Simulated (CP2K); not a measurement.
# TiHCl3O (SMILES Cl[Ti](Cl)(Cl)O) at PBE/TZV2P-MOLOPT-PBE-GTH (core potential)

Aim: the energy change on altering one bond length of TiHCl3O at PBE/TZV2P-MOLOPT-PBE-GTH (core potential), from 2 runs. 

The results are computed with CP2K 2026.2.

1 further run of the same task is left out (set aside as unsound or not needed).

### Step 1. The structure to begin with

The species is TiHCl3O (6 atoms), meant as a singlet with charge 0. SMILES: `Cl[Ti](Cl)(Cl)O`. Geometry: relaxed at PBE0-D4/def2-TZVP.

Bond lengths: Cl1–Ti2 2.179 Å, Ti2–Cl3 2.179 Å, Ti2–Cl4 2.180 Å, Ti2–O5 1.745 Å, O5–H6 0.958 Å. Angles: Cl1–Ti2–Cl3 108.5°, Cl1–Ti2–Cl4 110.3°, Cl1–Ti2–O5 109.1°, Cl3–Ti2–Cl4 110.3°, Cl3–Ti2–O5 109.1°, Cl4–Ti2–O5 109.5°, Ti2–O5–H6 146.9°.

### Step 2. A single-point energy at PBE/TZV2P-MOLOPT-PBE-GTH (core potential)

File qs.inp:

```
&FORCE_EVAL
    METHOD QS
    &DFT
        BASIS_SET_FILE_NAME BASIS_MOLOPT_UZH
        POTENTIAL_FILE_NAME POTENTIAL_UZH
        &QS
            METHOD GPW
            EPS_DEFAULT 1.0E-10
        &END
        ! plane-wave cutoff in Ry
        &MGRID
            CUTOFF 400
            REL_CUTOFF 50
            NGRIDS 4
        &END
        &POISSON
            PERIODIC NONE
            POISSON_SOLVER MULTIPOLE
        &END
        &SCF
            SCF_GUESS ATOMIC
            EPS_SCF 1.0E-06
            MAX_SCF 150
            ADDED_MOS 10
            &DIAGONALIZATION
                ALGORITHM STANDARD
            &END
            &MIXING
                METHOD PULAY_MIXING
                ALPHA 0.4
                NBUFFER 8
            &END
        &END
        ! functional
        &XC
            &XC_FUNCTIONAL PBE
            &END
        &END
        ! extra output
        &PRINT
            &MOMENTS
                PERIODIC F
                REFERENCE COM
                MAX_MOMENT 1
            &END
            &MO ON
                ENERGIES T
                OCCUPATION_NUMBERS T
                NDIGITS 6
                &EACH
                    QS_SCF 0
                &END
                ADD_LAST NUMERIC
            &END
            &HIRSHFELD OFF
            &END
        &END
    &END
    ! structure
    &SUBSYS
        &CELL
            ABC 10.4 10.5 10.4
            PERIODIC NONE
        &END
        &COORD
            Cl    -1.629250    -0.831330     1.360800
            Ti    -0.080580    -0.347470    -0.093680
            Cl     1.757320    -1.362960     0.488070
            Cl    -0.693400    -0.978720    -2.087950
            O      0.191890     1.375840    -0.087440
            H      0.454040     2.144630     0.420190
        &END
        &TOPOLOGY
            &CENTER_COORDINATES
            &END
        &END
        &KIND Cl
            BASIS_SET TZV2P-MOLOPT-PBE-GTH-q7
            POTENTIAL GTH-PBE-q7
        &END
        &KIND Ti
            BASIS_SET TZV2P-MOLOPT-PBE-GTH-q12
            POTENTIAL GTH-PBE-q12
        &END
        &KIND O
            BASIS_SET TZV2P-MOLOPT-PBE-GTH-q6
            POTENTIAL GTH-PBE-q6
        &END
        &KIND H
            BASIS_SET TZV2P-MOLOPT-PBE-GTH-q1
            POTENTIAL GTH-PBE-q1
        &END
    &END
&END

&GLOBAL
    PROJECT qs
    RUN_TYPE ENERGY
    PRINT_LEVEL MEDIUM
&END
```

Launch:

```
$ OMP_NUM_THREADS=1 cp2k.psmp -i qs.inp -o qs.out
```

The program printed:

```text
CP2K| version string:                                       CP2K version 2026.2
[...]
 GLOBAL| Method name                                                        CP2K
[...]
 GLOBAL| Run type                                                         ENERGY
[...]
 DFT| Spin restricted Kohn-Sham (RKS) calculation                            RKS
 DFT| Multiplicity                                                             1
[...]
 DFT| Charge                                                                   0
[...]
 FUNCTIONAL| PBE:
 QS| Method:                                                                 GPW
[...]
 QS| Density cutoff [a.u.]:                                                200.0
[...]
 QS| Relative density cutoff [a.u.]:                                        25.0
[...]
                             - Atoms:                                          6
[...]
                             - Spherical basis functions:                    172
[...]
 Number of electrons:                                                         40
[...]
     1 NoMix/Diag. 0.40E+00    3.0     1.16476692      -119.7429764242 -1.20E+02
[...]
    19 Pulay/Diag. 0.40E+00    2.5     0.00000086      -119.8606456449  2.52E-06
  *** SCF run converged in    19 steps ***
[...]
  Overlap energy of the core charge distribution:               0.00000003453353
  Self energy of the core charge distribution:               -250.67909819005223
  Core Hamiltonian energy:                                     62.47967115077309
  Hartree energy:                                              88.22838185148383
  Exchange-correlation energy:                                -19.88960049164645
  Total energy:                                              -119.86064564490820
[...]
                     Mulliken Population Analysis
 #  Atom  Element  Kind  Atomic population                           Net charge
       1     Cl       1          7.334692                             -0.334692
       2     Ti       2         10.769837                              1.230163
       3     Cl       1          7.334925                             -0.334925
       4     Cl       1          7.334015                             -0.334015
       5     O        3          6.408632                             -0.408632
       6     H        4          0.817899                              0.182101
 # Total charge                             40.000000                 -0.000000
[...]
  Dipole moment [Debye]
    X=  0.6019705E+00 Y=  0.2393851E+01 Z=  0.7978211E+00  Total=      2.5941109
 ENERGY| Total FORCE_EVAL ( QS ) energy [hartree]           -119.860645644908203
[...]
```

It took 58 s on 1 thread of Intel Xeon at 2.70GHz, shared host; peak memory 1.4 GiB.

### Step 3. The distorted shape, same level

File qs.inp:

```
&GLOBAL
   PROJECT qs
   RUN_TYPE ENERGY
   PRINT_LEVEL MEDIUM
&END GLOBAL

&FORCE_EVAL
   METHOD QUICKSTEP
   &DFT
      BASIS_SET_FILE_NAME BASIS_MOLOPT_UZH
      POTENTIAL_FILE_NAME POTENTIAL_UZH
      CHARGE 0
      MULTIPLICITY 1
      &QS
         METHOD GPW
         EPS_DEFAULT 1.0E-10
      &END QS
      &MGRID
         CUTOFF 400
         REL_CUTOFF 50
         NGRIDS 4
      &END MGRID
      &POISSON
         PERIODIC NONE
         POISSON_SOLVER MULTIPOLE
      &END POISSON
      &SCF
         SCF_GUESS ATOMIC
         EPS_SCF 1.0E-06
         MAX_SCF 150
         ADDED_MOS 3
         &DIAGONALIZATION
            ALGORITHM STANDARD
         &END DIAGONALIZATION
         &MIXING
            METHOD PULAY_MIXING
            ALPHA 0.4
            NBUFFER 8
         &END MIXING
      &END SCF
      &XC
         &XC_FUNCTIONAL PBE
         &END XC_FUNCTIONAL
      &END XC
      &PRINT
         &MOMENTS
            PERIODIC F
            REFERENCE COM
            MAX_MOMENT 1
         &END MOMENTS
         &MO ON
            ENERGIES T
            OCCUPATION_NUMBERS T
            NDIGITS 6
            &EACH
               QS_SCF 0
            &END EACH
            ADD_LAST NUMERIC
         &END MO
         &HIRSHFELD OFF
         &END HIRSHFELD
      &END PRINT
   &END DFT
   &SUBSYS
      &CELL
         ABC [angstrom] 11.6 10.5 11.6
         PERIODIC NONE
      &END CELL
      &COORD
         UNIT bohr
         Cl    -5.4201030    -2.3024820     4.7704095
         Ti    -0.1522741    -0.6566231    -0.1770295
         Cl     3.3208535    -2.5756211     0.9223186
         Cl    -1.3103361    -1.8495128    -3.9456537
         O      0.3626195     2.5999608    -0.1652377
         H      0.8580112     4.0527633     0.7940440
      &END COORD
      &TOPOLOGY
         &CENTER_COORDINATES
         &END CENTER_COORDINATES
      &END TOPOLOGY
      &KIND Cl
         BASIS_SET TZV2P-MOLOPT-PBE-GTH-q7
         POTENTIAL GTH-PBE-q7
      &END KIND
      &KIND Ti
         BASIS_SET TZV2P-MOLOPT-PBE-GTH-q12
         POTENTIAL GTH-PBE-q12
      &END KIND
      &KIND O
         BASIS_SET TZV2P-MOLOPT-PBE-GTH-q6
         POTENTIAL GTH-PBE-q6
      &END KIND
      &KIND H
         BASIS_SET TZV2P-MOLOPT-PBE-GTH-q1
         POTENTIAL GTH-PBE-q1
      &END KIND
   &END SUBSYS
&END FORCE_EVAL
```

Launch:

```
$ OMP_NUM_THREADS=1 cp2k.psmp qs.inp > qs.out
```

The program printed:

```text
CP2K| version string:                                       CP2K version 2026.2
[...]
 GLOBAL| Method name                                                        CP2K
[...]
 GLOBAL| Run type                                                         ENERGY
[...]
 DFT| Spin restricted Kohn-Sham (RKS) calculation                            RKS
 DFT| Multiplicity                                                             1
[...]
 DFT| Charge                                                                   0
[...]
 FUNCTIONAL| PBE:
 QS| Method:                                                                 GPW
[...]
 QS| Density cutoff [a.u.]:                                                200.0
[...]
 QS| Relative density cutoff [a.u.]:                                        25.0
[...]
                             - Atoms:                                          6
[...]
                             - Spherical basis functions:                    172
[...]
 Number of electrons:                                                         40
[...]
     1 NoMix/Diag. 0.40E+00    3.3     1.18042214      -119.5546058383 -1.20E+02
[...]
    39 Pulay/Diag. 0.40E+00    3.7     0.00000080      -119.7345616242  6.35E-06
  *** SCF run converged in    39 steps ***
[...]
  Overlap energy of the core charge distribution:               0.00000003452968
  Self energy of the core charge distribution:               -250.67909819005223
  Core Hamiltonian energy:                                     62.32964511713641
  Hartree energy:                                              88.39357130947377
  Exchange-correlation energy:                                -19.77867989532678
  Total energy:                                              -119.73456162423915
[...]
                     Mulliken Population Analysis
 #  Atom  Element  Kind  Atomic population                           Net charge
       1     Cl       1          7.458494                             -0.458494
       2     Ti       2         10.806745                              1.193255
       3     Cl       1          7.267790                             -0.267790
       4     Cl       1          7.265237                             -0.265237
       5     O        3          6.396210                             -0.396210
       6     H        4          0.805524                              0.194476
 # Total charge                             40.000000                 -0.000000
[...]
  Dipole moment [Debye]
    X=  0.5378242E+01 Y=  0.3642059E+01 Z= -0.3690072E+01  Total=      7.4703891
 ENERGY| Total FORCE_EVAL ( QS ) energy [hartree]           -119.734561624239149
[...]
```

It took 2.6 min on 1 thread of Intel Xeon at 2.70GHz, shared host; peak memory 1.8 GiB.

### Step 4. Summary of results

Level: PBE/TZV2P-MOLOPT-PBE-GTH (core potential).

```
                                                           quantity          value
                                          first shape: total energy  -119.86065 Eh
                                         first shape: dipole moment         2.59 D
                                           first shape: HOMO energy       -7.87 eV
                                           first shape: LUMO energy       -3.99 eV
                                         first shape: HOMO–LUMO gap        3.88 eV
                                      distorted shape: total energy  -119.73456 Eh
                                     distorted shape: dipole moment         7.47 D
                                       distorted shape: HOMO energy       -5.73 eV
                                       distorted shape: LUMO energy       -5.51 eV
                                     distorted shape: HOMO–LUMO gap        0.21 eV
energy change with the Cl1–Ti2 bond stretched from 2.179 to 3.922 Å       3.431 eV
```

**Reading.** One bond (distorted shape) is far stretched, which a spin-restricted single reference describes badly; a broken-symmetry solution may lie lower. With the Cl1–Ti2 bond stretched from 2.179 to 3.922 Å the energy rises by 3.43 eV (79 kcal/mol). The first shape isn't relaxed at this level, so the change isn't measured from a minimum. A restricted reference can't describe the breaking bond well at this length.
